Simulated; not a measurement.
# CsI: the cost of one run

Computed with an electronic-structure code (DFT LDA, scalar-relativistic, plane waves, PAW, unless a step's input says otherwise).

3 further runs of the same task are left out: 3 set aside as unsound or not needed.

## Step 1: Starting point

It takes space group Fm-3m (No. 225, cubic). The conventional cell has a = 7.458 Å, b = 7.458 Å, c = 7.458 Å, α = 90.00°, β = 90.00°, γ = 90.00°. Around Cs (site symmetry m-3m) lie 6 I at 3.73 Å. I (site symmetry m-3m) has 6 Cs at 3.73 Å as nearest neighbours.

As a file:

```cif
data_structure
_symmetry_space_group_name_H-M 'P 1'
_symmetry_Int_Tables_number 1
_cell_length_a 5.2737
_cell_length_b 5.2737
_cell_length_c 5.2737
_cell_angle_alpha 60.000
_cell_angle_beta 60.000
_cell_angle_gamma 60.000
_cell_volume 103.71
loop_
_atom_site_label
_atom_site_type_symbol
_atom_site_fract_x
_atom_site_fract_y
_atom_site_fract_z
_atom_site_occupancy
Cs1 Cs 0.00000 0.00000 0.00000 1
I1 I 0.50000 0.50000 0.50000 1
```

It goes back to an entry of the Materials Project, which need not be the stable form.

This cell was relaxed beforehand with the same method: volume 51.86 Å³/atom, gap on the mesh 3.83 eV.

## Step 2: The cell under 20 GPa

What is minimised here is the enthalpy; the energy can go up as the cell is squeezed.

Contents of input.yaml:

```yaml
crystal:
  lattice:
    - [0.0, 3.7290861359, 3.7290861359]
    - [3.7290861359, 0.0, 3.7290861359]
    - [3.7290861359, 3.7290861359, 0.0]
  atoms:
    - { symbol: Cs, position: [0.0, 0.0, 0.0] }
    - { symbol: I, position: [0.5, 0.5, 0.5] }
basis:
  ecutwfc: 420
kpoints:
  mp_grid: { grid: [6, 6, 6] }
hamiltonian:
  xc: lda
scf:
  occupations: { method: fixed }
output:
  forces: true
  stress: true
  eigenvalues: true
relax:
  adjacent_minimum: "off"
  f_tol: 0.001
  max_steps: 60
  cell: { stress_tol: 0.02, p_target: 20.0 }
```

What time and memory should one allow on 1 thread of an x86-64 CPU, shared host?

About 15 s, with a peak of 0.47 GiB.
